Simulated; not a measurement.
# Sc4InSb: one candidate of a structure search

The task: take a trial cell of Sc4InSb to zero force and stress.

Program: an electronic-structure code. Level of theory: DFT PBE, scalar-relativistic, plane waves, PAW. These are calculated values, not measurements.

### 1 The system as given

It takes space group F-43m (No. 216, cubic). Conventional cell: a = 8.270 Å, b = 8.270 Å, c = 8.270 Å, α = 90.00°, β = 90.00°, γ = 90.00°. Around Sc (site symmetry 3m) lie 6 Sc at 2.92 to 2.93 Å. Around In (site symmetry -43m) lie 12 Sc at 3.43 Å and 4 Sb at 3.58 Å. Sb (site symmetry -43m) is surrounded by 12 Sc at 3.43 Å and 4 In at 3.58 Å.

Structure file:

```
CELL_PARAMETERS angstrom
0.00000 4.13498 4.13498
4.13498 0.00000 4.13498
4.13498 4.13498 0.00000
ATOMIC_POSITIONS crystal
Sc 0.62527 0.62527 0.12418
Sc 0.62527 0.62527 0.62527
Sc 0.12418 0.62527 0.62527
Sc 0.62527 0.12418 0.62527
In 0.25000 0.25000 0.25000
Sb 0.00000 0.00000 0.00000
```

Recipe of the guess: species swapped into a database cell of ZrScFe4 (F-43m, No. 216), with In on the Zr sites, Sb on the Sc sites and Sc on the Fe sites. Its size is a rough estimate.

### 2 A first look at the guess

Contents of input.yaml:

```yaml
crystal:
  lattice:
    - [0.0, 4.13497568, 4.13497568]
    - [4.13497568, 0.0, 4.13497568]
    - [4.13497568, 4.13497568, 0.0]
  atoms:
    - { symbol: Sc, position: [0.62527365, 0.62527365, 0.12417904] }
    - { symbol: Sc, position: [0.62527365, 0.62527365, 0.62527365] }
    - { symbol: Sc, position: [0.12417904, 0.62527365, 0.62527365] }
    - { symbol: Sc, position: [0.62527365, 0.12417904, 0.62527365] }
    - { symbol: In, position: [0.25, 0.25, 0.25] }
    - { symbol: Sb, position: [0.0, 0.0, 0.0] }
basis:
  ecutwfc: 420
kpoints:
  mp_grid: { grid: [4, 4, 4] }
hamiltonian:
  xc: pbe
scf:
  occupations: { method: gaussian, width: 0.1 }
  lower_state_search: "off"
output:
  forces: true
  stress: true
  eigenvalues: true
```

Launch:

```
dft run input.yaml --threads 1 --pin off --max-ram 2560MiB --backend cpu --events-out ev --progress --plain --runs-dir out
```

Standard output, cut to the lines that bear on the results:

```text
Warning: RAYON_NUM_THREADS=1 ignored (pool sized by the plan → 1); use --threads N
[...]
Pseudopotentials: kind: paw
Pseudopotential: Sc, paw, valence charge 11, recommended cutoff 420 eV (normal), Sc.paw
Pseudopotential: In, paw, valence charge 13, recommended cutoff 420 eV (normal), In.paw
Pseudopotential: Sb, paw, valence charge 15, recommended cutoff 420 eV (normal), Sb.paw
Functional definition: PBE
[...]
Crystal: 6 atoms, lattice volume = 141.400 Å³
Basis set: ecut = 420 eV, 2733 PW (Γ), exchange–correlation on 80×80×80 points (8 copies of the dense FFT grid, shifted against one another)
Bands: 44, of which v1, the nominal top of the filled ones, is band 36 counted from 1 (35 counted from 0)
[...]
SCF converged after 6 iterations
Free energy (F): -20625.813991 eV
[...]
E sigma→0 (E₀):  -20625.799229 eV
Entropy (-TS):   -0.029524 eV (-4.921 meV/atom)
Fermi energy:    10.814833 eV
[...]
--- Forces (eV/Å), atoms counted from 1 ---
  atom   1  Sc     0.08280586     0.08280586    -0.08280586
  atom   2  Sc    -0.08280586    -0.08280586    -0.08280586
  atom   3  Sc    -0.08280586     0.08280586     0.08280586
  atom   4  Sc     0.08280586    -0.08280586     0.08280586
  atom   5  In     0.00000000    -0.00000000    -0.00000000
  atom   6  Sb    -0.00000000     0.00000000     0.00000000
[...]
--- Stress (GPa, compression-positive) ---
        1.318671       0.000000      -0.000000
        0.000000       1.318671       0.000000
       -0.000000       0.000000       1.318671
  P = ⅓ Tr σ = 1.3187 GPa (13.187 kbar)
--- Band table (eV; the first three rows and the last of 8) ---
[...]
```

Wall time 4.7 s (1 thread of Arm Neoverse V1, shared host); peak memory 0.37 GiB.

Read-out: pressure 1.3 GPa, largest force 0.14 eV/Å, gap on this mesh none (metal). The coarse relaxation is skipped.

### 3 Spin check on a coarse mesh

Contents of input.yaml:

```yaml
crystal:
  lattice:
    - [0.0, 4.13497568, 4.13497568]
    - [4.13497568, 0.0, 4.13497568]
    - [4.13497568, 4.13497568, 0.0]
  atoms:
    - { symbol: Sc, position: [0.62527365, 0.62527365, 0.12417904], spin: 1.0 }
    - { symbol: Sc, position: [0.62527365, 0.62527365, 0.62527365], spin: 1.0 }
    - { symbol: Sc, position: [0.12417904, 0.62527365, 0.62527365], spin: 1.0 }
    - { symbol: Sc, position: [0.62527365, 0.12417904, 0.62527365], spin: 1.0 }
    - { symbol: In, position: [0.25, 0.25, 0.25] }
    - { symbol: Sb, position: [0.0, 0.0, 0.0] }
basis:
  ecutwfc: 420
kpoints:
  mp_grid: { grid: [4, 4, 4] }
hamiltonian:
  xc: pbe
scf:
  occupations: { method: gaussian, width: 0.1 }
  lower_state_search: "off"
output:
  forces: true
  stress: true
  eigenvalues: true
  populations: true
magnetization:
  spin_polarized: true
```

Launch:

```
dft run input.yaml --threads 1 --pin off --max-ram 2560MiB --backend cpu --events-out ev --progress --plain --runs-dir out
```

Standard output, cut to the lines that bear on the results:

```text
[...]
SCF converged after 17 iterations
Magnetization: 0.0000 μB (36.0000 up, 36.0000 down)
Absolute magnetization: 0.0000 μB (∫|ρ↑−ρ↓|, with the PAW one-centre terms)
Spin contamination: 0.0000 ħ² per cell (⟨S²⟩ above its minimum at these occupations)
[...]
       -0.000000       0.000000       1.318791
  P = ⅓ Tr σ = 1.3188 GPa (13.188 kbar)
--- Band table (eV; the first three rows and the last of 16) ---
[...]
--- Löwdin populations: 6 sites ---
  site symbol       q [e]    m [muB]
     0     Sc     10.6521     0.0000
     1     Sc     10.6521     0.0000
     2     Sc     10.6521     0.0000
     3     Sc     10.6521     0.0000
     4     In     13.8511     0.0000
     5     Sb     15.2186    -0.0000
  spilling = 0.004470 (of n_electrons = 72.000000)
```

It took 23 s on 1 thread of Arm Neoverse V1, shared host; peak memory 0.42 GiB.

Site by site:

| atom | Löwdin electrons |
| --- | --- |
| Sc1 | 10.65 |
| Sc2 | 10.65 |
| Sc3 | 10.65 |
| Sc4 | 10.65 |
| In5 | 13.85 |
| Sb6 | 15.22 |

The Löwdin counts miss 0.32 of the 72 electrons, which the atomic orbitals do not span, so they are no charges.

The same cell is solved with trial moments on Sc. The largest site moment that stays is 0.00 μB and the cell's total 0.00 μB. The workflow keeps spin only above 0.25 μB on a site, so the next run goes without spin.

[end of part 1 of 2]
